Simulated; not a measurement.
# ZrHS2: the cost of one run

Program: an electronic-structure code. Level of theory: DFT PBE+D3(BJ), scalar-relativistic, plane waves, PAW. These are calculated values, not measurements.

25 further runs of the same task are left out: 25 set aside as unsound or not needed. Runs told in other sessions of the task aren't counted.

## Step 1: Starting point

Symmetry: P3m1, No. 156, trigonal system. The conventional cell has a = 3.649 Å, b = 3.649 Å, c = 19.917 Å, α = 90.00°, β = 90.00°, γ = 120.00°. Around Zr (site symmetry 3m) lie 6 S at 2.56 Å. S (site symmetry 3m) is surrounded by 1 H at 1.51 Å and 3 Zr at 2.56 Å. S (site symmetry 3m) has 3 Zr at 2.56 Å in its first shell of neighbours. H (site symmetry 3m) is surrounded by 1 S at 1.51 Å.

Structure file:

```
CELL_PARAMETERS angstrom
3.64924 0.00000 0.00000
-1.82462 3.16034 0.00000
0.00000 0.00000 19.91731
ATOMIC_POSITIONS crystal
Zr 0.00000 0.00000 0.27407
S 0.33333 0.66667 0.34730
S 0.66667 0.33333 0.20083
H 0.33333 0.66667 0.42311
```


## Step 2: Plan of the scan

Atoms count from 1 in the order of the input.

H is moved along a line over the surface and along the normal, above a rigid substrate.

First coordinate, position of H4 along the long diagonal of the hexagonal surface cell, from above S2: 9 values from 0.00 to 5.62 Å, periodic. Second coordinate, height of H4 above the plane of S2: 8 values from −0.30 to 3.11 Å.

Nothing else is relaxed. Points are written as (first, second).

## Step 3: Grid point (0.00 Å, 1.51 Å)

A dipole layer in the vacuum cancels the field that periodic copies would set up if the slab's two faces differ.

File input.yaml:

```yaml
crystal:
  lattice:
    - [3.6492442636, 0.0, 0.0]
    - [-1.8246221318, 3.1603382369, 0.0]
    - [0.0, 0.0, 19.9173085211]
  atoms:
    - { symbol: Zr, position: [0.0, 0.0, 0.2740658586] }
    - { symbol: S, position: [0.3333333333, 0.6666666667, 0.3473013692] }
    - { symbol: S, position: [0.6666666667, 0.3333333333, 0.2008303479] }
    - { symbol: H, position: [0.3333333333, 0.6666666667, 0.4231148256], spin: 1.0 }
basis:
  ecutwfc: 420
kpoints:
  mp_grid: { grid: [9, 9, 1] }
hamiltonian:
  xc: pbe
  pseudopotentials: { kind: paw, paw: { folder: soft_1 } }
  dispersion: d3bj
scf:
  occupations: { method: gaussian, width: 0.05 }
output:
  forces: true
  eigenvalues: true
  populations: true
magnetization:
  spin_polarized: true
efield:
  axis: 3
  dipole_correction: true
  ramp_width: 0.04
```

Started as:

```console
dft run input.yaml --threads 1 --pin off --max-ram 3072MiB --backend cpu --events-out ev --progress --plain --runs-dir out
```

**Question.** How long does this run take on 1 thread of Intel Xeon Platinum 8488C (Sapphire Rapids), shared host, and how much memory does it need?

About 16 s, with a peak of 0.49 GiB.
